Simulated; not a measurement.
# SiH₃BrNCl: an energy map over bond length Si2–Cl3 and angle H7–Si2–Cl3

How does the energy of BrClH3NSi, SMILES N[SiH](Cl)Br change over two coordinates at once? A grid of runs gives the map.

The runs use an electronic-structure code; RKS PBE-D4/def2-TZVP.

### Step 1. The starting structure

7 atoms, charge 0, spin multiplicity 1.

Atoms are counted from 1 here; the program's logs count them from 0.

Bond lengths: N1–Si2 1.722 Å, N1–H5 1.024 Å, N1–H6 1.024 Å, Si2–Cl3 2.072 Å, Si2–Br4 2.255 Å, Si2–H7 1.492 Å. Angles: Si2–N1–H5 119.0°, Si2–N1–H6 118.1°, H5–N1–H6 110.9°, N1–Si2–Cl3 107.3°, N1–Si2–Br4 115.6°, N1–Si2–H7 109.1°, Cl3–Si2–Br4 107.0°, Cl3–Si2–H7 111.2°, Br4–Si2–H7 106.7°.

Geometry (Å):

```mol
BrClH3NSi
  3D, bonds by distance, orders not assigned

  7  6  0  0  0  0  0  0  0  0999 V2000
   -0.0815    1.1166    0.2169 N   0  0
    0.2809   -0.5431   -0.0629 Si  0  0
    0.1085   -1.5266    1.7522 Cl  0  0
   -1.0765   -1.6041   -1.5171 Br  0  0
   -0.9458    1.3595    0.7090 H   0  0
    0.1105    1.7853   -0.5346 H   0  0
    1.6652   -0.6556   -0.6092 H   0  0
  1  2  8  0
  1  5  8  0
  1  6  8  0
  2  3  8  0
  2  4  8  0
  2  7  8  0
M  END
```

This geometry comes from a loose relaxation at PBE in a small basis, which is not shown.

### Step 2. Geometry optimisation

File input.yaml:

```yaml
crystal:
  periodic: [false, false, false]
  atoms:
    - { symbol: "N", position_ang: [-0.081451, 1.116553, 0.216935] }
    - { symbol: Si, position_ang: [0.280862, -0.543105, -0.062866] }
    - { symbol: Cl, position_ang: [0.108461, -1.526639, 1.752223] }
    - { symbol: Br, position_ang: [-1.07652, -1.604057, -1.517149] }
    - { symbol: H, position_ang: [-0.945751, 1.359504, 0.709046] }
    - { symbol: H, position_ang: [0.110498, 1.78532, -0.534573] }
    - { symbol: H, position_ang: [1.665202, -0.655576, -0.609217] }
basis:
  gaussian: { orbitals: def2-TZVP }
hamiltonian:
  xc: pbe
  dispersion: d4
output:
  forces: true
relax:
  f_tol: 0.003
  max_steps: 120
```

On the command line:

```
$ dft run input.yaml --threads 1 --pin off --max-ram 2560MiB --backend cpu --events-out ev --progress --plain --runs-dir out
```

What it wrote (excerpt; [...] marks lines left out):

```text
Warning: RAYON_NUM_THREADS=1 ignored (pool sized by the plan → 1); use --threads N
[...]
Functional definition: PBE
[...]
1171 factors; their error is unknown
[...]
mean field -91968.92032281 eV, -3379.7954830900 hartree, gradient 3.4e-5 eV, S^2 0.000000; 0 other end points of the search recorded, 0 dependent functions left out
[...]
reference -91968.92036164 eV, -3379.7954845172 hartree; 38, 38 occupied and 133, 133 virtual orbitals, 1171 factors
relax step   1: F+E_penalty+E_count = -91969.12015860 eV  Δ(F+E_penalty+E_count) = +0.000e0 eV  max|allowed force component| = 2.453e-1 eV/Å  Δτ_max = 0.0000 Å  (29 SCF iters, accepted)
[...]
relax step   4: F+E_penalty+E_count = -91969.12777503 eV  Δ(F+E_penalty+E_count) = -1.340e-4 eV  max|allowed force component| = 1.110e-2 eV/Å  Δτ_max = 0.0068 Å  (32 SCF iters, accepted)
[...]
relax step   7: F+E_penalty+E_count = -91969.12791286 eV  Δ(F+E_penalty+E_count) = -6.785e-5 eV  max|allowed force component| = 6.077e-3 eV/Å  Δτ_max = 0.0127 Å  (31 SCF iters, accepted)
[...]
relax step  10: F+E_penalty+E_count = -91969.12792924 eV  Δ(F+E_penalty+E_count) = -3.996e-6 eV  max|allowed force component| = 4.061e-3 eV/Å  Δτ_max = 0.0010 Å  (22 SCF iters, accepted)
[...]
relax step  11: F+E_penalty+E_count = -91969.12793063 eV  Δ(F+E_penalty+E_count) = -1.395e-6 eV  max|allowed force component| = 5.716e-3 eV/Å  Δτ_max = 0.0013 Å  (23 SCF iters, accepted)
[...]
relax step  12: F+E_penalty+E_count = -91969.12793157 eV  Δ(F+E_penalty+E_count) = -9.310e-7 eV  max|allowed force component| = 3.101e-4 eV/Å  Δτ_max = 0.0003 Å  (19 SCF iters, accepted)
1171 factors; their error is unknown
[...]
mean field -91968.92719416 eV, -3379.7957356075 hartree, gradient 5.7e-5 eV, S^2 0.000000; 1 other end points of the search recorded, 0 dependent functions left out
[...]
reference -91968.92723288 eV, -3379.7957370305 hartree; 38, 38 occupied and 133, 133 virtual orbitals, 1171 factors
Total energy: -91969.12797029 eV, -3379.8031139941 hartree
Atom 0 at    -0.079198     1.111085     0.206958 Å, force     0.000043     0.000082    -0.000118 eV/Å
Atom 1 at     0.279992    -0.538293    -0.063007 Å, force     0.000300    -0.000084     0.000148 eV/Å
Atom 2 at     0.096301    -1.508153     1.740657 Å, force    -0.000026    -0.000067     0.000037 eV/Å
Atom 3 at    -1.057208    -1.593286    -1.526867 Å, force    -0.000027    -0.000041    -0.000101 eV/Å
Atom 4 at    -0.907965     1.356003     0.743623 Å, force     0.000080    -0.000037    -0.000027 eV/Å
Atom 5 at     0.070826     1.771143    -0.553000 Å, force    -0.000061     0.000068     0.000016 eV/Å
Atom 6 at     1.658553    -0.666499    -0.593964 Å, force    -0.000310     0.000078     0.000045 eV/Å
Dipole moment:    -0.011875     0.471224    -0.066610 e Å
```

It took 36 s on 1 thread of AMD EPYC 9R45 (Zen 5), shared host; peak memory 0.22 GiB.

The steps of the relaxation:

| step | energy from step 1 (eV) | largest force component (eV/Å) |
| --- | --- | --- |
| 1 | 0.0000 | 0.2453 |
| 2 | -0.0067 | 0.1189 |
| 3 | -0.0075 | 0.0494 |
| 4 | -0.0076 | 0.0111 |
| 5 | -0.0075 | 0.0570 |
| 6 | -0.0077 | 0.0045 |
| 7 | -0.0078 | 0.0061 |
| 8 | -0.0078 | 0.0049 |
| 9 | -0.0078 | 0.0083 |
| 10 | -0.0078 | 0.0041 |
| 11 | -0.0078 | 0.0057 |
| 12 | -0.0078 | 0.0003 |

Bonds that changed most:

```csv
bond,before (Å),after (Å),change (Å)
Si2–Cl3,2.072,2.056,-0.016
N1–Si2,1.722,1.709,-0.012
Si2–H7,1.492,1.483,-0.010
Si2–Br4,2.255,2.246,-0.009
N1–H5,1.024,1.017,-0.007
N1–H6,1.024,1.018,-0.006
```

### Step 3. Setting up the map

- bond length Si2–Cl3: 13 values from 1.809 to 2.570 Å
- angle H7–Si2–Cl3: 13 values from 75.9 to 145.9 °

Nothing else is relaxed (all other coordinates rigid). Energies count from the relaxed molecule at the same level.

Below, 3 of the grid's runs; all are launched alike.

### Step 4. Point bond length Si2–Cl3 = 2.063 Å, angle H7–Si2–Cl3 = 110.9°

File input.yaml:

```yaml
crystal:
  periodic: [false, false, false]
  atoms:
    - { symbol: "N", position_ang: [-0.079198, 1.111085, 0.206958] }
    - { symbol: Si, position_ang: [0.279992, -0.538293, -0.063007] }
    - { symbol: Cl, position_ang: [0.095685, -1.511404, 1.746704] }
    - { symbol: Br, position_ang: [-1.057208, -1.593286, -1.526867] }
    - { symbol: H, position_ang: [-0.907965, 1.356003, 0.743623] }
    - { symbol: H, position_ang: [0.070826, 1.771143, -0.553] }
    - { symbol: H, position_ang: [1.658406, -0.666195, -0.594418] }
basis:
  gaussian: { orbitals: def2-TZVP }
hamiltonian:
  xc: pbe
  dispersion: d4
output:
  forces: true
```

On the command line:

```
$ dft run input.yaml --threads 1 --pin off --max-ram 2560MiB --backend cpu --events-out ev --progress --plain --runs-dir out
```

What it wrote (excerpt; [...] marks lines left out):

```text
Warning: RAYON_NUM_THREADS=1 ignored (pool sized by the plan → 1); use --threads N
[...]
[... 1 set-up line as earlier in the session ...]
[...]
1171 factors; their error is unknown
[...]
mean field -91968.92694206 eV, -3379.7957263432 hartree, gradient 3.1e-5 eV, S^2 0.000000; 0 other end points of the search recorded, 0 dependent functions left out
[...]
reference -91968.92698081 eV, -3379.7957277669 hartree; 38, 38 occupied and 133, 133 virtual orbitals, 1171 factors
Total energy: -91969.12755671 eV, -3379.8030987956 hartree
Atom 0 at    -0.079198     1.111085     0.206958 Å, force    -0.002088    -0.006143     0.006096 eV/Å
Atom 1 at     0.279992    -0.538293    -0.063007 Å, force    -0.012524    -0.047320     0.085838 eV/Å
Atom 2 at     0.095685    -1.511404     1.746704 Å, force     0.010641     0.057074    -0.103797 eV/Å
Atom 3 at    -1.057208    -1.593286    -1.526867 Å, force     0.002421     0.000363     0.006664 eV/Å
Atom 4 at    -0.907965     1.356003     0.743623 Å, force     0.000214    -0.000022     0.000538 eV/Å
Atom 5 at     0.070826     1.771143    -0.553000 Å, force     0.001339    -0.000860    -0.000536 eV/Å
Atom 6 at     1.658406    -0.666195    -0.594418 Å, force    -0.000002    -0.003092     0.005198 eV/Å
Dipole moment:    -0.012072     0.473883    -0.072796 e Å
```

It took 2.6 s on 1 thread of AMD EPYC 9R45 (Zen 5), shared host; peak memory 0.21 GiB.

That is 0.04 kJ/mol from the zero.

### Step 5. The run at bond length Si2–Cl3 = 2.253 Å, angle H7–Si2–Cl3 = 87.5°

File input.yaml:

```yaml
crystal:
  periodic: [false, false, false]
  atoms:
    - { symbol: "N", position_ang: [-0.079198, 1.111085, 0.206958] }
    - { symbol: Si, position_ang: [0.279992, -0.538293, -0.063007] }
    - { symbol: Cl, position_ang: [0.078711, -1.601027, 1.913377] }
    - { symbol: Br, position_ang: [-1.057208, -1.593286, -1.526867] }
    - { symbol: H, position_ang: [-0.907965, 1.356003, 0.743623] }
    - { symbol: H, position_ang: [0.070826, 1.771143, -0.553] }
    - { symbol: H, position_ang: [1.697765, -0.972421, -0.078321] }
basis:
  gaussian: { orbitals: def2-TZVP }
hamiltonian:
  xc: pbe
  dispersion: d4
output:
  forces: true
```

On the command line:

```
$ dft run input.yaml --threads 1 --pin off --max-ram 2560MiB --backend cpu --events-out ev --progress --plain --runs-dir out
```

What it wrote (excerpt; [...] marks lines left out):

```text
Warning: RAYON_NUM_THREADS=1 ignored (pool sized by the plan → 1); use --threads N
[...]
[... 1 set-up line as earlier in the session ...]
[...]
1171 factors; their error is unknown
[...]
mean field -91968.42350436 eV, -3379.7772253488 hartree, gradient 3.9e-5 eV, S^2 0.000000; 0 other end points of the search recorded, 0 dependent functions left out
[...]
reference -91968.42354341 eV, -3379.7772267838 hartree; 38, 38 occupied and 133, 133 virtual orbitals, 1171 factors
Total energy: -91968.62010114 eV, -3379.7844501471 hartree
Atom 0 at    -0.079198     1.111085     0.206958 Å, force     0.259007    -0.095113    -0.194714 eV/Å
Atom 1 at     0.279992    -0.538293    -0.063007 Å, force    -0.286549    -1.431386     2.385172 eV/Å
Atom 2 at     0.078711    -1.601027     1.913377 Å, force    -0.334493     0.946109    -1.433827 eV/Å
Atom 3 at    -1.057208    -1.593286    -1.526867 Å, force     0.306648     0.162355     0.099212 eV/Å
Atom 4 at    -0.907965     1.356003     0.743623 Å, force    -0.007469    -0.085550     0.022853 eV/Å
Atom 5 at     0.070826     1.771143    -0.553000 Å, force    -0.015774     0.041657    -0.004617 eV/Å
Atom 6 at     1.697765    -0.972421    -0.078321 Å, force     0.078630     0.461927    -0.874079 eV/Å
Dipole moment:    -0.030965     0.604523    -0.386874 e Å
```

It took 2.7 s on 1 thread of AMD EPYC 9R45 (Zen 5), shared host; peak memory 0.21 GiB.

On the map this point reads 49 kJ/mol.

### Step 6. The run at bond length Si2–Cl3 = 2.443 Å, angle H7–Si2–Cl3 = 81.7°

File input.yaml:

```yaml
crystal:
  periodic: [false, false, false]
  atoms:
    - { symbol: "N", position_ang: [-0.079198, 1.111085, 0.206958] }
    - { symbol: Si, position_ang: [0.279992, -0.538293, -0.063007] }
    - { symbol: Cl, position_ang: [0.061736, -1.690649, 2.080049] }
    - { symbol: Br, position_ang: [-1.057208, -1.593286, -1.526867] }
    - { symbol: H, position_ang: [-0.907965, 1.356003, 0.743623] }
    - { symbol: H, position_ang: [0.070826, 1.771143, -0.553] }
    - { symbol: H, position_ang: [1.670851, -1.039034, 0.053401] }
basis:
  gaussian: { orbitals: def2-TZVP }
hamiltonian:
  xc: pbe
  dispersion: d4
output:
  forces: true
```

On the command line:

```
$ dft run input.yaml --threads 1 --pin off --max-ram 2560MiB --backend cpu --events-out ev --progress --plain --runs-dir out
```

What it wrote (excerpt; [...] marks lines left out):

```text
Warning: RAYON_NUM_THREADS=1 ignored (pool sized by the plan → 1); use --threads N
[...]
[... 1 set-up line as earlier in the session ...]
[...]
1171 factors; their error is unknown
[...]
mean field -91967.88072148 eV, -3379.7572784460 hartree, gradient 4.2e-5 eV, S^2 0.000000; 0 other end points of the search recorded, 0 dependent functions left out
[...]
reference -91967.88076052 eV, -3379.7572798806 hartree; 38, 38 occupied and 133, 133 virtual orbitals, 1171 factors
Total energy: -91968.07575573 eV, -3379.7644458224 hartree
Atom 0 at    -0.079198     1.111085     0.206958 Å, force     0.289797    -0.195084    -0.159022 eV/Å
Atom 1 at     0.279992    -0.538293    -0.063007 Å, force    -0.549123    -1.657469     2.813881 eV/Å
Atom 2 at     0.061736    -1.690649     2.080049 Å, force    -0.264569     1.258752    -2.003584 eV/Å
Atom 3 at    -1.057208    -1.593286    -1.526867 Å, force     0.407161     0.197017     0.213845 eV/Å
Atom 4 at    -0.907965     1.356003     0.743623 Å, force    -0.011173    -0.094795     0.040944 eV/Å
Atom 5 at     0.070826     1.771143    -0.553000 Å, force    -0.003580     0.043866    -0.014786 eV/Å
Atom 6 at     1.670851    -1.039034     0.053401 Å, force     0.131488     0.447714    -0.891278 eV/Å
Dipole moment:    -0.026502     0.692418    -0.596833 e Å
```

Run time: 2.5 s. Hardware: 1 thread of AMD EPYC 9R45 (Zen 5), shared host; peak memory 0.21 GiB.

On the map this point reads 102 kJ/mol.

### Step 7. Energy over the grid

169 points were computed. Energies in kJ/mol, from the relaxed molecule at the same level:

```csv
"angle H7–Si2–Cl3 (°) ↓, bond length Si2–Cl3 (Å) →",1.809,1.873,1.936,2.000,2.063,2.126,2.190,2.253,2.317,2.380,2.443,2.507,2.570
145.9,139,103,82,73,72,77,87,101,116,134,152,170,189
140.0,118,82,61,51,50,55,65,79,95,112,130,149,167
134.2,101,65,43,34,32,38,48,61,77,94,112,131,149
128.4,89,52,30,20,18,23,33,46,62,79,97,116,135
122.5,80,43,21,10,8,13,22,35,51,68,86,104,123
116.7,76,38,16,4,2,6,16,28,43,60,78,96,115
110.9,77,38,15,3,0,4,12,24,39,56,73,91,110
105.0,83,43,18,6,2,5,13,25,39,55,72,90,107
99.2,93,52,27,13,9,11,18,29,42,57,74,91,109
93.4,110,67,40,25,20,21,27,37,49,64,79,96,113
87.5,133,88,60,43,36,36,40,49,61,74,89,105,121
81.7,163,116,85,67,57,55,58,66,76,88,102,116,132
75.9,201,151,117,96,84,80,81,87,95,106,118,131,145
```

On the same grid, dipole moment (D):

| angle H7–Si2–Cl3 (°) ↓, bond length Si2–Cl3 (Å) → | 1.809 | 1.873 | 1.936 | 2.000 | 2.063 | 2.126 | 2.190 | 2.253 | 2.317 | 2.380 | 2.443 | 2.507 | 2.570 |
| --- | --- | --- | --- | --- | --- | --- | --- | --- | --- | --- | --- | --- | --- |
| 145.9 | 2.13 | 2.03 | 1.97 | 1.94 | 1.97 | 2.03 | 2.14 | 2.28 | 2.45 | 2.64 | 2.84 | 3.05 | 3.27 |
| 140.0 | 2.08 | 2.00 | 1.95 | 1.95 | 1.99 | 2.07 | 2.19 | 2.34 | 2.52 | 2.72 | 2.93 | 3.15 | 3.37 |
| 134.2 | 2.04 | 1.97 | 1.94 | 1.96 | 2.02 | 2.12 | 2.26 | 2.42 | 2.61 | 2.82 | 3.03 | 3.26 | 3.49 |
| 128.4 | 2.00 | 1.95 | 1.95 | 1.99 | 2.07 | 2.19 | 2.34 | 2.52 | 2.72 | 2.94 | 3.16 | 3.39 | 3.62 |
| 122.5 | 1.97 | 1.95 | 1.97 | 2.03 | 2.13 | 2.27 | 2.44 | 2.63 | 2.85 | 3.07 | 3.30 | 3.54 | 3.78 |
| 116.7 | 1.96 | 1.96 | 2.00 | 2.09 | 2.21 | 2.37 | 2.56 | 2.76 | 2.98 | 3.21 | 3.45 | 3.70 | 3.94 |
| 110.9 | 1.95 | 1.98 | 2.05 | 2.16 | 2.30 | 2.48 | 2.68 | 2.89 | 3.13 | 3.37 | 3.61 | 3.86 | 4.11 |
| 105.0 | 1.97 | 2.02 | 2.11 | 2.24 | 2.41 | 2.60 | 2.81 | 3.04 | 3.28 | 3.53 | 3.78 | 4.04 | 4.29 |
| 99.2 | 1.99 | 2.07 | 2.18 | 2.33 | 2.51 | 2.72 | 2.94 | 3.18 | 3.43 | 3.69 | 3.94 | 4.21 | 4.47 |
| 93.4 | 2.02 | 2.12 | 2.26 | 2.43 | 2.62 | 2.84 | 3.07 | 3.32 | 3.58 | 3.84 | 4.11 | 4.38 | 4.65 |
| 87.5 | 2.06 | 2.18 | 2.33 | 2.51 | 2.72 | 2.95 | 3.19 | 3.45 | 3.72 | 3.99 | 4.26 | 4.54 | 4.82 |
| 81.7 | 2.09 | 2.22 | 2.38 | 2.58 | 2.80 | 3.03 | 3.29 | 3.56 | 3.83 | 4.11 | 4.39 | 4.68 | 4.96 |
| 75.9 | 2.09 | 2.23 | 2.40 | 2.61 | 2.83 | 3.08 | 3.35 | 3.62 | 3.91 | 4.19 | 4.48 | 4.78 | 5.07 |

On the same grid, largest force on an atom (eV/Å):

| angle H7–Si2–Cl3 (°) ↓, bond length Si2–Cl3 (Å) → | 1.809 | 1.873 | 1.936 | 2.000 | 2.063 | 2.126 | 2.190 | 2.253 | 2.317 | 2.380 | 2.443 | 2.507 | 2.570 |
| --- | --- | --- | --- | --- | --- | --- | --- | --- | --- | --- | --- | --- | --- |
| 145.9 | 8.7 | 6.0 | 4.1 | 2.7 | 1.8 | 1.6 | 2.0 | 2.4 | 2.7 | 2.9 | 3.0 | 3.1 | 3.1 |
| 140.0 | 8.4 | 5.8 | 3.9 | 2.5 | 1.5 | 1.4 | 2.0 | 2.4 | 2.7 | 2.9 | 3.0 | 3.1 | 3.1 |
| 134.2 | 8.2 | 5.6 | 3.6 | 2.2 | 1.2 | 1.3 | 2.0 | 2.4 | 2.7 | 2.9 | 3.0 | 3.1 | 3.1 |
| 128.4 | 7.9 | 5.3 | 3.3 | 1.9 | 0.9 | 1.3 | 1.9 | 2.4 | 2.7 | 2.9 | 3.0 | 3.1 | 3.1 |
| 122.5 | 7.6 | 5.0 | 3.0 | 1.6 | 0.6 | 1.2 | 1.9 | 2.3 | 2.7 | 2.9 | 3.0 | 3.1 | 3.1 |
| 116.7 | 7.7 | 4.8 | 2.7 | 1.3 | 0.3 | 1.1 | 1.8 | 2.3 | 2.6 | 2.8 | 3.0 | 3.0 | 3.1 |
| 110.9 | 7.8 | 5.0 | 2.8 | 1.1 | 0.1 | 1.0 | 1.7 | 2.2 | 2.6 | 2.8 | 2.9 | 3.0 | 3.0 |
| 105.0 | 8.0 | 5.1 | 2.9 | 1.3 | 0.4 | 1.2 | 1.7 | 2.1 | 2.5 | 2.7 | 2.9 | 2.9 | 3.0 |
| 99.2 | 8.2 | 5.3 | 3.1 | 1.4 | 0.7 | 1.5 | 2.0 | 2.3 | 2.6 | 2.7 | 2.8 | 2.9 | 2.9 |
| 93.4 | 8.5 | 5.6 | 3.4 | 1.7 | 1.0 | 1.7 | 2.2 | 2.6 | 2.8 | 2.9 | 3.0 | 2.9 | 2.9 |
| 87.5 | 8.8 | 5.9 | 3.7 | 2.0 | 1.3 | 1.9 | 2.4 | 2.8 | 3.0 | 3.1 | 3.2 | 3.2 | 3.1 |
| 81.7 | 9.3 | 6.3 | 4.1 | 2.4 | 1.7 | 2.0 | 2.6 | 2.9 | 3.1 | 3.3 | 3.3 | 3.3 | 3.3 |
| 75.9 | 9.8 | 6.9 | 4.6 | 2.9 | 2.1 | 2.0 | 2.6 | 2.9 | 3.2 | 3.3 | 3.4 | 3.4 | 3.3 |

### Step 8. Summary of results

| quantity | value |
| --- | --- |
| lowest point | bond length Si2–Cl3 = 2.063 Å, angle H7–Si2–Cl3 = 110.9°, 0.04 kJ/mol |
| highest computed point | bond length Si2–Cl3 = 1.809 Å, angle H7–Si2–Cl3 = 75.9°, 200 kJ/mol above the lowest |
| dipole moment (D) | 1.94 at bond length Si2–Cl3 = 1.936 Å, angle H7–Si2–Cl3 = 134.2° to 5.07 at bond length Si2–Cl3 = 2.570 Å, angle H7–Si2–Cl3 = 75.9°; 2.30 at the lowest point |
| largest force on an atom (eV/Å) | 0.1 at bond length Si2–Cl3 = 2.063 Å, angle H7–Si2–Cl3 = 110.9° to 9.8 at bond length Si2–Cl3 = 1.809 Å, angle H7–Si2–Cl3 = 75.9°; 0.1 at the lowest point |
| time for the whole task | 8.1 min on 1 thread, shared host |

The lowest computed point is at bond length Si2–Cl3 = 2.063 Å, angle H7–Si2–Cl3 = 110.9°, 0.04 kJ/mol from the relaxed molecule at the same level. The grid is coarse, so the true minimum lies between grid points and may sit elsewhere than the lowest one. It is the only kind of minimum in the scanned range. The highest computed point, bond length Si2–Cl3 = 1.809 Å, angle H7–Si2–Cl3 = 75.9°, lies 200 kJ/mol above the lowest. Round the minimum the valley is somewhat tilted: raising bond length Si2–Cl3 shifts the best value of angle H7–Si2–Cl3 downwards (coupling k₁₂/√(k₁₁k₂₂) about 0.1).
